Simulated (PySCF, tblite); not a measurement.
**C4H9GeO radical: geometry, infrared bands and EPR parameters**

Aim: predict the infrared bands and EPR parameters of C4H9GeO radical (`[CH2]/C(=C/C)[O][GeH3]`).

The runs use tblite 0.8.0 and PySCF 2.14.0, with density-fitted response routines of our own; the level of theory stands in each step. All values are computed, except where a source is named. Atoms count from 0, in the outputs and in this text.

## 1. The starting structure

15 atoms, charge 0, multiplicity 2; geometry from: force field or distance geometry start.

Bonds of the start (Å): C0–C1 1.49, C1–C2 1.32, C2–C3 1.49, C1–O4 1.40, O4–Ge5 1.80, C0–H6 1.12, C0–H7 1.11, C2–H8 1.08, C3–H9 1.10, C3–H10 1.13, C3–H11 1.12, Ge5–H12 1.55, Ge5–H13 1.55, Ge5–H14 1.56.

## 2. Relaxing the molecule with GFN2-xTB

The job: settings as JSON, then the geometry in Å.

```
{"job": {"kind": "relax", "xc": "GFN2-xTB", "basis": "xTB"}, "charge": 0, "multiplicity": 2}
C      0.291800     2.015100     0.238400
C     -0.274300     0.678600    -0.101100
C     -1.531900     0.372600     0.148200
C     -1.978900    -0.999400    -0.239400
O      0.560900    -0.297900    -0.653900
Ge     2.117000    -0.813100     0.087500
H     -0.033600     2.776800    -0.510000
H      1.383700     2.027100     0.410400
H     -2.212800     1.093900     0.585200
H     -2.041100    -1.099400    -1.331600
H     -1.166800    -1.684600     0.146800
H     -2.940400    -1.302400     0.237700
H      3.225500     0.115600    -0.465200
H      2.449700    -2.298400    -0.204500
H      2.146800    -0.576500     1.629600
```

Launch:

```console
$ OMP_NUM_THREADS=1 python probes_run.py task.json out
```

The driver reads the jobs from task.json and runs them one after another.

Output:

```text
step      E/eV     max force
  0    -518.08648    3.114
  1    -518.31319    1.575
  2    -518.45357    1.048
  3    -518.57321    0.974
  4    -518.66062    0.766
  5    -518.72081    0.712
  6    -518.77876    0.757
  7    -518.84699    0.732
  8    -518.89288    0.673
  9    -518.93321    0.586
 10    -518.97584    0.627
 11    -519.02453    0.705
 12    -519.07625    0.728
 13    -519.10788    1.098
 14    -519.15402    0.490
 15    -519.18175    0.444
 16    -519.19788    0.293
 17    -519.20523    0.237
 18    -519.21195    0.194
 19    -519.21601    0.159
 20    -519.21924    0.200
 21    -519.22219    0.135
 22    -519.22522    0.180
 23    -519.22743    0.174
 24    -519.22909    0.094
 25    -519.22998    0.076
 26    -519.23054    0.054
 27    -519.23107    0.064
 28    -519.23182    0.089
 29    -519.23272    0.079
 30    -519.23354    0.078
 31    -519.23422    0.075
 32    -519.23490    0.061
 33    -519.23572    0.075
 34    -519.23665    0.070
 35    -519.23745    0.065
 36    -519.23808    0.067
 37    -519.23876    0.068
 38    -519.23973    0.076
 39    -519.24099    0.100
 40    -519.24226    0.092
 41    -519.24311    0.066
 42    -519.24363    0.054
 43    -519.24420    0.063
 44    -519.24499    0.095
 45    -519.24592    0.095
 46    -519.24677    0.074
 47    -519.24747    0.071
 48    -519.24819    0.069
 49    -519.24908    0.108
 50    -519.25008    0.106
 51    -519.25089    0.064
 52    -519.25147    0.059
 53    -519.25205    0.064
 54    -519.25285    0.094
 55    -519.25389    0.102
 56    -519.25487    0.077
 57    -519.25549    0.065
 58    -519.25587    0.063
 59    -519.25626    0.056
 60    -519.25682    0.060
 61    -519.25748    0.065
 62    -519.25810    0.062
 63    -519.25864    0.058
 64    -519.25917    0.058
 65    -519.25970    0.095
 66    -519.26017    0.073
 67    -519.26063    0.055
 68    -519.26116    0.041
 69    -519.26145    0.046
 70    -519.26192    0.043
 71    -519.26232    0.054
 72    -519.26282    0.063
 73    -519.26341    0.057
 74    -519.26411    0.076
 75    -519.26483    0.065
 76    -519.26552    0.068
 77    -519.26622    0.069
 78    -519.26701    0.086
 79    -519.26783    0.068
 80    -519.26841    0.051
 81    -519.26880    0.042
 82    -519.26903    0.039
 83    -519.26926    0.039
 84    -519.26950    0.038
 85    -519.26976    0.037
 86    -519.26998    0.031
 87    -519.27017    0.033
 88    -519.27038    0.037
 89    -519.27068    0.039
 90    -519.27110    0.043
 91    -519.27160    0.061
 92    -519.27209    0.064
 93    -519.27255    0.050
 94    -519.27292    0.049
 95    -519.27316    0.039
 96    -519.27334    0.030
 97    -519.27347    0.025
 98    -519.27360    0.025
 99    -519.27367    0.020
100    -519.27377    0.023
101    -519.27383    0.021
102    -519.27390    0.017
103    -519.27394    0.011
104    -519.27396    0.009
```

Step by step: (not every step is listed)

```tsv
step	energy from step 0 (eV)	largest force (eV/Å)
0	0.0000	3.1144
1	-0.2267	1.5750
2	-0.3671	1.0477
3	-0.4867	0.9741
4	-0.5741	0.7662
5	-0.6343	0.7121
6	-0.6923	0.7568
7	-0.7605	0.7324
8	-0.8064	0.6729
17	-1.1187	0.2366
26	-1.1441	0.0540
35	-1.1510	0.0654
44	-1.1585	0.0950
53	-1.1656	0.0638
62	-1.1716	0.0620
71	-1.1758	0.0539
80	-1.1819	0.0515
89	-1.1842	0.0386
98	-1.1871	0.0251
99	-1.1872	0.0203
100	-1.1873	0.0227
101	-1.1873	0.0211
102	-1.1874	0.0172
103	-1.1875	0.0114
104	-1.1875	0.0093
```

Distances of close pairs at the start and the end, largest changes first:

```tsv
bond	before (Å)	after (Å)	change (Å)
C0–C1	1.491	1.372	-0.119
C1–C2	1.318	1.389	+0.071
Ge5–H13	1.550	1.488	-0.062
Ge5–H14	1.560	1.502	-0.058
O4–Ge5	1.799	1.747	-0.052
Ge5–H12	1.548	1.502	-0.046
C3–H10	1.131	1.087	-0.044
C0–H6	1.116	1.073	-0.043
```

The end geometry stands in the next job.

## 3. Vibrational analysis with GFN2-xTB

The job: settings as JSON, then the geometry in Å.

```
{"job": {"kind": "ir", "xc": "GFN2-xTB", "basis": "xTB"}, "charge": 0, "multiplicity": 2}
C      0.373226     1.804561     0.240181
C     -0.161498     0.554846     0.054734
C     -1.522920     0.347654    -0.129729
C     -2.139690    -0.983059    -0.334630
O      0.628621    -0.562111     0.043233
Ge     2.365083    -0.698690     0.177919
H     -0.255133     2.674118     0.248416
H      1.432600     1.936523     0.383711
H     -2.166808     1.212519    -0.139987
H     -2.465465    -1.099620    -1.372162
H     -1.428232    -1.772197    -0.107087
H     -3.024610    -1.097950     0.292416
H      3.032997     0.048971    -0.941057
H      2.493811    -2.176103     0.053791
H      2.833605    -0.181471     1.508338
```

Output:

```text
mode    cm-1     km/mol
  1      48.5      1.32
  2      62.1      3.04
  3     127.6      1.39
  4     153.7      0.01
  5     188.4      1.29
  6     203.5      2.53
  7     427.8     12.53
  8     442.5     49.07
  9     510.2      0.04
 10     558.1     36.82
 11     578.1     56.87
 12     583.7     71.25
 13     654.1     85.28
 14     660.8      6.26
 15     683.8     36.06
 16     754.5    328.70
 17     804.1    174.62
 18     825.7    150.02
 19     889.7     15.31
 20     958.1     58.63
 21     998.3      8.67
 22    1026.5    104.89
 23    1151.9     11.67
 24    1250.1     29.89
 25    1344.4     78.07
 26    1391.8     15.44
 27    1429.3     29.90
 28    1458.1      8.32
 29    1468.8     71.71
 30    1486.2      4.54
 31    1936.6    103.78
 32    1994.0    540.85
 33    2097.1    363.44
 34    2941.0     25.02
 35    2990.4     31.14
 36    3051.0      8.09
 37    3087.9     25.44
 38    3097.8     34.99
 39    3161.8     35.79
```

The strongest bands and the atoms that carry them (share of the mass-weighted mode):

```tsv
cm⁻¹	km/mol	atoms
654	85.3	O4 41 %, H13 17 %
754	328.7	H13 40 %, H12 29 %, H14 26 %
804	174.6	H13 56 %, H12 22 %, H14 19 %
826	150.0	H14 49 %, H12 45 %
1026	104.9	H8 24 %, H11 18 %, O4 14 %, H10 13 %
1937	103.8	H12 47 %, H14 46 %
1994	540.9	H14 49 %, H12 49 %
2097	363.4	H13 92 %
```

## 4. EPR parameters: B3LYP/def2-TZVP-core+pcH-1

Settings changed since step 3:

```diff
@@ -1,2 +1,2 @@
-{"job": {"kind": "ir", "xc": "GFN2-xTB", "basis": "xTB"}, "charge": 0, "multiplicity": 2}
+{"job": {"kind": "epr", "basis": "pcH-1"}, "charge": 0, "multiplicity": 2}
 C      0.373226     1.804561     0.240181
```

With the program's defaults for keys left out, this is: UKS B3LYP, def2-TZVP-core on Ge, pcH-1 on C H O, non-relativistic, mean-field spin-orbit, GIAO.

Output:

```text
UKS, coarse grid
  cycle   1  E = -2309.92842531  |g| = 1.42e+00
  cycle   2  E = -2309.63871016  |g| = 1.31e+00
  cycle   3  E = -2309.98458530  |g| = 5.86e-01
  cycle   4  E = -2310.08669378  |g| = 1.80e-01
  cycle   5  E = -2310.09580245  |g| = 4.00e-02
  cycle   6  E = -2310.09634317  |g| = 1.73e-02
  cycle   7  E = -2310.09650546  |g| = 3.30e-03
  cycle   8  E = -2310.09651703  |g| = 1.32e-03
  cycle   9  E = -2310.09651733  |g| = 8.38e-04
UKS, final grid
  cycle   1  E = -2310.09647336  |g| = 1.02e-03
  cycle   2  E = -2310.09647286  |g| = 1.50e-03
  cycle   3  E = -2310.09647386  |g| = 1.80e-04
  cycle   4  E = -2310.09647387  |g| = 7.73e-05
  cycle   5  E = -2310.09647388  |g| = 3.86e-05
  cycle   6  E = -2310.09647388  |g| = 1.20e-05
E = -2310.09647388 Eh   <S^2> = 0.7747 (exact 0.7500)
g shifts (ppm)      1          2          3
  rmc          -133       -133       -133
  gc             -2         32         22
  oz_so           1        430        676
  total        -134        328        565
hyperfine (MHz)  atom isotope    a_iso     a_fc   dipolar eigenvalues
    0   13C      49.06      49.12    -47.57    -45.75     93.32
    1   13C     -50.62     -50.64    -26.70     11.32     15.38
    2   13C      59.37      59.45    -55.92    -54.90    110.82
    3   13C     -23.69     -23.70     -1.97      0.88      1.09
    4   17O       3.54       3.56     -4.77     -3.17      7.94
    5  73Ge       0.42       0.42     -0.12      0.04      0.07
    6    1H     -36.07     -36.08    -19.35     -1.72     21.07
    7    1H     -37.66     -37.67    -23.42     -0.09     23.51
    8    1H     -42.00     -42.01    -23.32     -2.14     25.46
    9    1H      99.65      99.65     -4.08     -2.43      6.52
   10    1H       6.95       6.95     -3.36     -2.75      6.11
   11    1H      59.51      59.51     -3.63     -2.81      6.45
   12    1H       0.58       0.58     -1.08     -1.06      2.14
   13    1H       0.34       0.34     -0.55     -0.35      0.90
   14    1H       0.50       0.50     -1.06     -1.04      2.10
```

It took 3.1 min on 1 thread of Arm Neoverse V1, shared host; peak memory 1.2 GiB.

Principal g values 2.00219, 2.00265, 2.00288; g(iso) = 2.00257, against 2.00232 for a free electron.

Hyperfine couplings; where a row names several nuclei, a(iso) is their mean (it holds for fast rotation or exchange) and the dipolar term the largest among them:

```tsv
nuclei	isotope	a(iso) (MHz)	a(iso) (G, at g = 2.0023)	largest dipolar term (MHz)
C2	13C	59.4	21.2	110.8
H9, H10, H11	1H	55.4	19.8	6.5
C1	13C	-50.6	-18.1	-26.7
C0	13C	49.1	17.5	93.3
H8	1H	-42.0	-15.0	25.5
H6, H7	1H	-36.9	-13.2	23.5
C3	13C	-23.7	-8.5	-2.0
O4	17O	3.5	1.3	7.9
H12, H13, H14	1H	0.5	0.2	2.1
Ge5	73Ge	0.4	0.1	-0.1
```

Mulliken spin populations:

C0 0.62; C1 -0.22; C2 0.69; C3 -0.06; O4 -0.01; Ge5 0.00; H6 -0.02; H7 -0.03; H8 -0.03; H9 0.04; H10 0.00; H11 0.02; H12 0.00; H13 0.00; H14 0.00

In first order the couplings over 0.8 MHz of 1H give 24 distinct lines over 100.6 G, if the averaged nuclei exchange fast; the same motion can average rows kept apart here too.

Orbitals, density, ELF and potential are computed afterwards from the orbital file.

ELF in a plane through or near 11 of the atoms.

Values, 10 rows by 14 columns:
```
0.00 0.00 0.00 0.00 0.00 0.00 0.00 0.00 0.00 0.00 0.00 0.00 0.00 0.00
0.00 0.00 0.00 0.03 0.17 0.02 0.00 0.00 0.00 0.00 0.00 0.00 0.00 0.00
0.00 0.00 0.19 0.98 1.00 0.98 0.01 0.00 0.06 0.11 0.01 0.00 0.00 0.00
0.00 0.00 0.08 0.74 0.93 0.43 0.18 0.09 0.94 0.97 0.20 0.05 0.01 0.00
0.00 0.00 0.12 0.18 0.46 0.33 0.29 0.72 0.14 0.19 0.57 0.52 0.08 0.00
0.00 0.01 0.08 0.29 0.24 0.24 0.66 0.14 0.74 0.53 0.20 0.09 0.02 0.00
0.00 0.00 0.00 0.01 0.65 0.95 0.29 0.74 0.24 1.00 0.96 0.02 0.00 0.00
0.00 0.00 0.00 0.01 0.88 0.80 0.86 1.00 0.17 0.29 0.50 0.00 0.00 0.00
0.00 0.00 0.00 0.00 0.00 0.02 0.70 0.97 0.39 0.00 0.00 0.00 0.00 0.00
0.00 0.00 0.00 0.00 0.00 0.00 0.00 0.00 0.00 0.00 0.00 0.00 0.00 0.00
```
The map spans 11.3 Å across and 10.6 Å up, centred on the molecule. Atoms in the plane (x, y in Å): C0 (-0.5, -1.8), C1 (0.1, -0.6), C2 (1.5, -0.5), C3 (2.2, 0.8), O4 (-0.6, 0.6), Ge5 (-2.3, 0.9), H6 (0.0, -2.7), H7 (-1.6, -1.8), H8 (2.1, -1.4), H10 (1.6, 1.6), H13 (-2.3, 2.4).

On the surface of density 0.002 e/bohr³ the electrostatic potential runs from -0.86 V near O4 to 1.32 V near H12.

The spin density lies nearest to C0, C2 about 34 % each; C1 9 % (beta excess).

## 5. Results

| quantity | value |
| --- | --- |
| strongest single infrared mode (GFN2-xTB) | 1994 cm⁻¹, 541 km/mol |
| zero-point energy (GFN2-xTB) | 67.9 kcal/mol |
| g(iso) (B3LYP) | 2.00257 |
| ⟨S²⟩ | 0.775 (exact 0.75) |
| largest a(iso) (averaged by class) | 13C on C2, 59.4 MHz |
| potential on the surface of density 0.002 e/bohr³, 1st and 99th percentile | -0.86 V and 1.32 V |

What this shows: Over 104 steps the energy fell by 1.187 eV; of the close pairs, C0–C1 changed most, 1.491 to 1.372 Å. All 39 modes are real, so the xTB geometry is a minimum. The strongest single mode, at 1994 cm⁻¹, moves mainly H14 and H12. Unscaled tight-binding wavenumbers are off by several per cent, some by more. Its intensities can rank the bands wrongly. The largest spin populations lie on C2 (0.69 e), C0 (0.62 e). The isotropic g lies 0.3 ppt above the free-electron value. The hyperfine terms hold no scalar relativity, which the heavier nuclei need. These values are for one conformer; the search (at its own cheap level) found 1 more, at 0.21 kcal/mol, and measured spectra average over such forms.
